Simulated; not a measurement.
# Ge2As3: a trial structure relaxed, part 3 of 3

Aim: relax Ge2As3 from this start, A-type sesquioxide type (P-3m1, No. 164), and see where it ends.

DFT PBE, scalar-relativistic, plane waves, PAW. The steps go on from the part before.

### Step 4. Full relaxation

File input.yaml:

```yaml
crystal:
  lattice:
    - [4.4909599855, 0.0, 0.0]
    - [-2.2454799927, 3.8892854348, 0.0]
    - [0.0, 0.0, 6.8348318018]
  atoms:
    - { symbol: Ge, position: [0.3333333333, 0.6666666667, 0.1453544599] }
    - { symbol: Ge, position: [0.6666666667, 0.3333333333, 0.8546455401] }
    - { symbol: As, position: [0.0, 0.0, 0.0] }
    - { symbol: As, position: [0.3333333333, 0.6666666667, 0.5219991276] }
    - { symbol: As, position: [0.6666666667, 0.3333333333, 0.4780008724] }
basis:
  ecutwfc: 420
kpoints:
  mp_grid: { grid: [12, 12, 6] }
hamiltonian:
  xc: pbe
scf:
  occupations: { method: gaussian, width: 0.1 }
output:
  forces: true
  stress: true
  eigenvalues: true
relax:
  adjacent_minimum: "off"
  f_tol: 0.01
  max_steps: 80
  cell: { stress_tol: 0.05 }
```

Run with:

```
$ dft run input.yaml --threads 1 --pin off --max-ram 2560MiB --backend cpu --events-out ev --progress --plain --runs-dir out
```

The program printed:

```text
Warning: RAYON_NUM_THREADS=1 ignored (pool sized by the plan → 1); use --threads N
Engine: dft, x86_64-unknown-linux-gnu
Pseudopotentials: kind: paw
Pseudopotential: Ge, paw, valence charge 14, recommended cutoff 420 eV (normal), Ge.paw
Pseudopotential: As, paw, valence charge 15, recommended cutoff 420 eV (normal), As.paw
Functional definition: PBE
  parameter kappa = 0.804
  parameter beta = 0.06672455060314922
  exchange = pbe_x(kappa = kappa, mu = beta*pi^2/3)
  correlation = pbe_c(beta = beta)
Crystal: 5 atoms, lattice volume = 119.381 Å³
Basis set: ecut = 420 eV, 2369 PW (Γ), exchange–correlation on 64×64×96 points (8 copies of the dense FFT grid, shifted against one another)
Bands: 44, of which v1, the nominal top of the filled ones, is band 37 counted from 1 (36 counted from 0)
Symmetry: 12 space group operations
Space group: P-3m1 (ITA 164), of the structure as read, at distance tolerance 4.9e-5 Å
k-points: 100 of 864
Non-local potential: Ge, projectors of the file, l = 0: 2, l = 1: 2, l = 2: 3, l = 3: 1
Non-local potential: As, projectors of the file, l = 0: 2, l = 1: 2, l = 2: 3, l = 3: 1
PAW form: soft (Blöchl's): semilocal exchange-correlation on the pseudo side does not see the compensation charge
PAW one-centre angular grid: Ge, 590 points (default); XC on 64 Gauss nodes
PAW one-centre angular grid: As, 590 points (default); XC on 64 Gauss nodes
Initial density: superposition of atomic densities (neutral atoms: chi_scale 0, normalization atom), corrected by the library's trained network
Initial wavefunctions: pseudopotential atomic-orbital guess
Functional: x = pbe(κ = 0.804, μ = 0.2195149727645171), c = pbe(β = 0.06672455060314922)
SCF iter   1: F=—  HF=-23157.099240 eV  |F-HF|=—  |Δ(HF+E_count)|=         —  Δρ=2.52e-3  dr2=1.66e-2  ethr=1.77e-3  ⟨swp⟩=6.2  Hψ=16017  notcnv=0
preconditioner: auto → LDOS  [metal: Δε(μ)=0.014 eV  Ē_g=8.533 eV  σ=0.100 eV  W_gap=0.08  n_scr=34 (ndim 8)  ℏωp=16.3 eV  f_vac=0.041  D(μ)=2.14/eV (n_scr^D=8)  β→1.0]
SCF iter   2: F=—  HF=-23157.096262 eV  |F-HF|=—  |Δ(HF+E_count)|=   2.98e-3  Δρ=1.32e-3  dr2=2.80e-3  ethr=2.28e-5  ⟨swp⟩=2.0  Hψ=7534  notcnv=0  defer=86
SCF iter   3: F=—  HF=-23157.095140 eV  |F-HF|=—  |Δ(HF+E_count)|=   1.12e-3  Δρ=2.91e-4  dr2=1.40e-4  ethr=3.84e-6  ⟨swp⟩=2.0  Hψ=7849  notcnv=0  defer=86
SCF iter   4: F=—  HF=-23157.095062 eV  |F-HF|=—  |Δ(HF+E_count)|=   7.80e-5  Δρ=7.52e-5  dr2=7.86e-6  ethr=1.91e-7  ⟨swp⟩=2.0  Hψ=7842  notcnv=0  defer=86
SCF iter   5: F=—  HF=-23157.095106 eV  |F-HF|=—  |Δ(HF+E_count)|=   4.38e-5  Δρ=2.17e-5  dr2=6.30e-7  ethr=1.08e-8  ⟨swp⟩=2.0  Hψ=6344  notcnv=0  defer=86
SCF iter   6: F=-23157.095106 eV  HF=-23157.095106 eV  |F-HF|=1.30e-9  |Δ(HF+E_count)|=   7.02e-8  Δρ=5.29e-6  dr2=3.69e-8  ethr=1.37e-10  ⟨swp⟩=8.1  Hψ=18023  notcnv=0
SCF 1 converged in 6 iterations: F = -23157.095106 eV  dr2 = 3.69e-8
relax step   1: F+E_penalty+E_count = -23157.09510579 eV  Δ(F+E_penalty+E_count) = +0.000e0 eV  max|allowed force component| = 4.623e-2 eV/Å  Δτ_max = 0.0000 Å  P = +0.114 GPa  Ω = 119.381 Å³  (6 SCF iters, dr2 threshold 1.00e-7 eV, accepted)
Crystal: 5 atoms, lattice volume = 119.488 Å³
Basis set: ecut = 420 eV, 2345 PW (Γ), exchange–correlation on 64×64×96 points (8 copies of the dense FFT grid, shifted against one another)
Initial density: handed on by an earlier stage of this run
Initial wavefunctions: those handed on with the density
iter 1 solved again at ethr=4.65e-7 eV; its pass at ethr=3.10e-3 eV (dr2=3.39e-4 eV) is discarded
SCF iter   1: F=—  HF=-23157.095799 eV  |F-HF|=—  |Δ(HF+E_count)|=         —  Δρ=5.25e-4  dr2=3.22e-4  ethr=4.65e-7  ⟨swp⟩=2.1  Hψ=19025  notcnv=0
preconditioner: auto → LDOS  [metal: Δε(μ)=0.032 eV  Ē_g=8.519 eV  σ=0.100 eV  W_gap=0.18  n_scr=34 (ndim 8)  ℏωp=16.3 eV  f_vac=0.044  D(μ)=2.09/eV (n_scr^D=8)  β→1.0]
SCF iter   2: F=—  HF=-23157.095770 eV  |F-HF|=—  |Δ(HF+E_count)|=   2.91e-5  Δρ=1.47e-4  dr2=3.00e-5  ethr=4.41e-7  ⟨swp⟩=2.0  Hψ=6164  notcnv=0
SCF iter   3: F=—  HF=-23157.095799 eV  |F-HF|=—  |Δ(HF+E_count)|=   2.93e-5  Δρ=5.14e-5  dr2=6.47e-6  ethr=4.11e-8  ⟨swp⟩=2.0  Hψ=8083  notcnv=0
SCF iter   4: F=—  HF=-23157.095797 eV  |F-HF|=—  |Δ(HF+E_count)|=   2.44e-6  Δρ=1.77e-5  dr2=6.41e-7  ethr=8.86e-9  ⟨swp⟩=2.0  Hψ=8053  notcnv=0
SCF iter   5: F=-23157.095796 eV  HF=-23157.095796 eV  |F-HF|=3.17e-8  |Δ(HF+E_count)|=   1.68e-7  Δρ=4.19e-6  dr2=1.88e-8  ethr=1.83e-10  ⟨swp⟩=5.0  Hψ=16867  notcnv=0
SCF 2 converged in 5 iterations: F = -23157.095796 eV  dr2 = 1.88e-8
relax step   2: F+E_penalty+E_count = -23157.09579646 eV  Δ(F+E_penalty+E_count) = -6.907e-4 eV  max|allowed force component| = 1.103e-2 eV/Å  Δτ_max = 0.0155 Å  P = -0.037 GPa  Ω = 119.488 Å³  energy of the carried Pulay correction = -1.426e-5 eV  (5 SCF iters, dr2 threshold 1.34e-7 eV, accepted)
Crystal: 5 atoms, lattice volume = 119.379 Å³
iter 1 solved again at ethr=6.19e-9 eV; its pass at ethr=3.10e-3 eV (dr2=4.52e-6 eV) is discarded
SCF iter   1: F=—  HF=-23157.095816 eV  |F-HF|=—  |Δ(HF+E_count)|=         —  Δρ=5.76e-5  dr2=5.02e-6  ethr=6.19e-9  ⟨swp⟩=3.6  Hψ=20419  notcnv=0
preconditioner: auto → LDOS  [metal: Δε(μ)=0.032 eV  Ē_g=8.523 eV  σ=0.100 eV  W_gap=0.17  n_scr=34 (ndim 8)  ℏωp=16.3 eV  f_vac=0.043  D(μ)=2.08/eV (n_scr^D=8)  β→1.0]
SCF iter   2: F=—  HF=-23157.095853 eV  |F-HF|=—  |Δ(HF+E_count)|=   3.61e-5  Δρ=1.70e-5  dr2=4.72e-7  ethr=6.19e-9  ⟨swp⟩=2.0  Hψ=7496  notcnv=0
SCF iter   3: F=-23157.095852 eV  HF=-23157.095852 eV  |F-HF|=2.41e-8  |Δ(HF+E_count)|=   1.52e-7  Δρ=4.31e-6  dr2=2.52e-8  ethr=3.70e-11  ⟨swp⟩=3.0  Hψ=17750  notcnv=0
SCF 3 converged in 3 iterations: F = -23157.095852 eV  dr2 = 2.52e-8
relax step   3: F+E_penalty+E_count = -23157.09585234 eV  Δ(F+E_penalty+E_count) = -5.588e-5 eV  max|allowed force component| = 2.978e-3 eV/Å  Δτ_max = 0.0011 Å  P = -0.002 GPa  Ω = 119.379 Å³  energy of the carried Pulay correction = +3.557e-7 eV  (3 SCF iters, dr2 threshold 2.70e-8 eV, accepted)
Initial wavefunctions: pseudopotential atomic-orbital guess (no wavefunctions were taken with the density)
iter 1 solved again at ethr=7.73e-8 eV; its pass at ethr=3.10e-3 eV (dr2=5.64e-5 eV) is discarded
SCF iter   1: F=—  HF=-23157.095308 eV  |F-HF|=—  |Δ(HF+E_count)|=         —  Δρ=1.77e-4  dr2=8.06e-7  ethr=7.73e-8  ⟨swp⟩=2.2  Hψ=25058  notcnv=0
preconditioner: auto → LDOS  [metal: Δε(μ)=0.032 eV  Ē_g=8.523 eV  σ=0.100 eV  W_gap=0.18  n_scr=34 (ndim 8)  ℏωp=16.3 eV  f_vac=0.044  D(μ)=2.08/eV (n_scr^D=8)  β→1.0]
SCF iter   2: F=—  HF=-23157.095854 eV  |F-HF|=—  |Δ(HF+E_count)|=   5.45e-4  Δρ=3.92e-6  dr2=2.00e-8  ethr=1.10e-9  ⟨swp⟩=2.6  Hψ=7049  notcnv=0
SCF iter   3: F=—  HF=-23157.095854 eV  |F-HF|=—  |Δ(HF+E_count)|=   3.14e-9  Δρ=2.93e-6  dr2=8.32e-9  ethr=2.74e-11  ⟨swp⟩=2.0  Hψ=8073  notcnv=0
SCF iter   4: F=—  HF=-23157.095854 eV  |F-HF|=—  |Δ(HF+E_count)|=   7.14e-9  Δρ=1.11e-6  dr2=1.56e-9  ethr=1.14e-11  ⟨swp⟩=2.0  Hψ=7816  notcnv=0
SCF iter   5: F=—  HF=-23157.095854 eV  |F-HF|=—  |Δ(HF+E_count)|=  8.73e-10  Δρ=3.05e-7  dr2=7.16e-11  ethr=2.14e-12  ⟨swp⟩=2.0  Hψ=8057  notcnv=0
SCF iter   6: F=-23157.095854 eV  HF=-23157.095854 eV  |F-HF|=3.64e-12  |Δ(HF+E_count)|=  9.46e-11  Δρ=4.30e-8  dr2=1.93e-12  ethr=1.00e-12  ⟨swp⟩=4.0  Hψ=14290  notcnv=0
SCF 4 converged in 6 iterations: F = -23157.095854 eV  dr2 = 1.93e-12
relax step   4: F+E_penalty+E_count = -23157.09585356 eV  Δ(F+E_penalty+E_count) = -1.227e-6 eV  max|allowed force component| = 2.980e-3 eV/Å  Δτ_max = 0.0000 Å  P = -0.002 GPa  Ω = 119.379 Å³  stress off target by 2.69e-2 GPa  SCF on the basis re-selected at this cell (its energy is not comparable with the rows above)  (6 SCF iters)
basis re-selected at this cell: Δ(F+E_penalty+E_count) = -1.227e-6 eV, ΔP = -0.000 GPa vs the last step (what re-selecting the basis moved, of the pressure what is left beyond the Pulay correction that the steps carried, after the strain that the cell walked since its last selection, with what the two solves' SCF thresholds leave and, on support functions, any second-order correction that the steps lacked; it is no measure of the basis error at this ecutwfc). This SCF's stress stands 2.69e-2 GPa from its target on what of the cell is left free (relax.cell.stress_tol is 5.00e-2 GPa) and its largest allowed force component is 2.98e-3 eV/Å (relax.f_tol is 1.00e-2 eV/Å): within both
SCF converged after 6 iterations
Free energy (F): -23157.095854 eV
Harris-Foulkes:  -23157.095854 eV  (|F-HF|=3.64e-12)
Internal energy: -23157.085464 eV  (E = F + TS)
E sigma→0 (E₀):  -23157.090659 eV
Entropy (-TS):   -0.010390 eV (-2.078 meV/atom)
Fermi energy:    8.568527 eV
--- Per-component energies (eV) ---
  E_band       = -1077.394115
  E_kinetic    = 524.615729
  E_local      = -10299.236938  (includes V_loc(G=0)·N_el)
  E_nonlocal   = -1183.075364
  E_hartree    = 5077.785069
  E_xc         = -386.996049
  E_vxc        = -363.967587  (∫ρ·V_xc dr)
  E_paw        = -9534.925204  (= ΣΔE_a)
  E_vpaw       = 88.699074  (= ΣTr[D̂ρ^β])
  E_aug_tail   = 0.000702  (compensation charges beyond the density's cutoff)
  E_ewald      = -7355.253408
  E_smearing   = -0.010390  (= −TS)
  E_closure    = 0.000000  (closes the sum)
  Σ components = -23157.095854   (vs F -23157.095854, Δ=0.00e0)
--- Forces (eV/Å), atoms counted from 1 ---
  atom   1  Ge    -0.00000000     0.00000000     0.00297968
  atom   2  Ge     0.00000000    -0.00000000    -0.00297968
  atom   3  As     0.00000000     0.00000000     0.00000000
  atom   4  As     0.00000000    -0.00000000    -0.00108709
  atom   5  As    -0.00000000     0.00000000     0.00108709
  max |Σ_I F_I| component: 1.85e-17 eV/Å
--- Stress (GPa, compression-positive) ---
        0.010934      -0.000000       0.000000
       -0.000000       0.010934      -0.000000
        0.000000      -0.000000      -0.026886
  P = ⅓ Tr σ = -0.0017 GPa (-0.017 kbar)
--- Band table (eV; the first three rows and the last of 100) ---
  k-point 0: bands = ["-27.4283", "-27.4283", "-27.3886", "-27.3886", "-27.3441", "-27.3441", "-27.3436", "-27.3224", "-27.3224", "-27.2962", "-27.1562", "-27.1562", "-27.0823", "-27.0823", "-27.0584", "-16.2475", "-16.2475", "-16.2457", "-16.2457", "-16.2239", "-16.2227", "-16.2227", "-16.2124", "-16.2037", "-16.2037", "-5.1262", "-3.4552", "0.1267", "1.5374", "3.2331", "5.0291", "5.0291", "6.1444", "6.1444", "6.4790", "7.9962", "8.4426", "8.4426", "8.5929", "9.7698", "9.7698", "10.9449", "11.8891", "11.8891"]
  k-point 1: bands = ["-27.4283", "-27.4283", "-27.3886", "-27.3886", "-27.3441", "-27.3441", "-27.3436", "-27.3224", "-27.3224", "-27.2961", "-27.1561", "-27.1561", "-27.0823", "-27.0823", "-27.0584", "-16.2475", "-16.2475", "-16.2457", "-16.2457", "-16.2241", "-16.2226", "-16.2226", "-16.2122", "-16.2037", "-16.2037", "-5.0803", "-3.5786", "0.3435", "1.5571", "3.1018", "5.0388", "5.0388", "6.1606", "6.1727", "6.1727", "8.1521", "8.2986", "8.2986", "8.7039", "9.7363", "9.7363", "11.1160", "12.1647", "12.1647"]
  k-point 2: bands = ["-27.4283", "-27.4283", "-27.3886", "-27.3886", "-27.3441", "-27.3441", "-27.3436", "-27.3224", "-27.3224", "-27.2961", "-27.1561", "-27.1561", "-27.0823", "-27.0823", "-27.0584", "-16.2476", "-16.2476", "-16.2457", "-16.2457", "-16.2244", "-16.2226", "-16.2226", "-16.2119", "-16.2037", "-16.2037", "-4.9684", "-3.8282", "0.8184", "1.6529", "2.7098", "5.0585", "5.0585", "5.7474", "6.2368", "6.2368", "7.9228", "8.0371", "8.0371", "9.4252", "9.6639", "9.6639", "11.3260", "12.7847", "12.7847"]
  k-point 99: bands = ["-27.4575", "-27.4140", "-27.4140", "-27.3598", "-27.3445", "-27.3396", "-27.3396", "-27.3207", "-27.3077", "-27.3077", "-27.1560", "-27.1560", "-27.0824", "-27.0824", "-27.0582", "-16.2505", "-16.2418", "-16.2418", "-16.2358", "-16.2314", "-16.2183", "-16.2183", "-16.2159", "-16.2159", "-16.2035", "-2.8733", "-2.8733", "-2.2094", "0.0836", "0.0836", "3.1959", "5.7295", "5.7295", "6.7654", "7.1399", "7.1399", "9.2951", "9.2951", "9.3789", "11.3090", "11.3090", "13.1012", "13.3958", "14.5308"]
--- Relaxed structure (3 steps of the walk, 3 accepted, 1 SCFs on fresh bases) ---
  F+E_penalty+E_count = -23157.09585356 eV   max|allowed force component| = 2.980e-3 eV/Å   (the final SCF, on the basis selected at the relaxed cell)
  cell:  # Å, volume = 119.3788 Å³
    - [4.4992877322146825, -2.8920979171285923e-11, -1.5508962586236376e-19]
    - [-2.2496438660822946, 3.8964974750480517, 3.101792517281544e-19]
    - [-2.36032276036091e-19, 4.0881989433272265e-19, 6.809401791807777]
  atoms:
    - { symbol: Ge, position: [0.33333333333333326, 0.6666666666666667, 0.14319360628039865] }
    - { symbol: Ge, position: [0.6666666666666666, 0.33333333333333337, 0.8568063937196015] }
    - { symbol: As, position: [2.7088769327831783e-34, 6.968748390460229e-35, 5.0761263079508595e-20] }
    - { symbol: As, position: [0.33333333333333326, 0.6666666666666667, 0.5220926634722132] }
    - { symbol: As, position: [0.6666666666666666, 0.33333333333333337, 0.4779073365277869] }
```

Wall time 2 min (1 thread of Intel Xeon Platinum 8259CL at 2.50GHz (Skylake/Cascade Lake), shared host); peak memory 0.71 GiB.

Step by step:

| step | E - E(step 1) (eV/cell) | largest force component (eV/Å) | pressure (GPa) | volume (Å³) |
| --- | --- | --- | --- | --- |
| 1 | 0.0000 | 0.0462 | 0.11 | 119.38 |
| 2 | -0.0007 | 0.0110 | -0.04 | 119.49 |
| 3 | -0.0007 | 0.0030 | 0.00 | 119.38 |
| 4 | -0.0007 | 0.0030 | 0.00 | 119.38 |

Step 1 is the start. Step 4 repeats the geometry before it on a plane-wave basis chosen anew for that cell, so its energy need not be comparable with the rows above.

|  | before | after | change |
| --- | --- | --- | --- |
| a (Å) | 4.491 | 4.499 | +0.2 % |
| b (Å) | 4.491 | 4.499 | +0.2 % |
| c (Å) | 6.835 | 6.809 | -0.4 % |
| volume (Å³/atom) | 23.88 | 23.88 | 0.0 % |
| shortest distance (Å) | 2.574 | 2.580 | +0.2 % |
| space group (0.01 Å) | P-3m1 | P-3m1 | same |

Forces and stress were held to the start's 12 operations: a distortion of lower symmetry was not tested.

### Step 5. Results

The summary covers parts 1 to 3. Changes of volume or cell count from the first structure of part 1.

Formation energies count from the elements, computed with the same settings in runs not shown here.

```
                          quantity                                                                       value
                              cell  a = 4.499 Å, b = 4.499 Å, c = 6.809 Å, α = 90.00°, β = 90.00°, γ = 120.00°
                       space group                                                             P-3m1 (No. 164)
                            volume                                                               23.88 Å³/atom
                   gap on the mesh                                                                none (metal)
formation energy from the elements                                                              +0.256 eV/atom
```

**Reading.** The space group stayed P-3m1, and from the first guess the volume went from 19.14 to 23.88 Å³/atom. The formation energy of +0.26 eV/atom is positive, so the elements lie lower than this structure; another structure of the compound can lie lower.
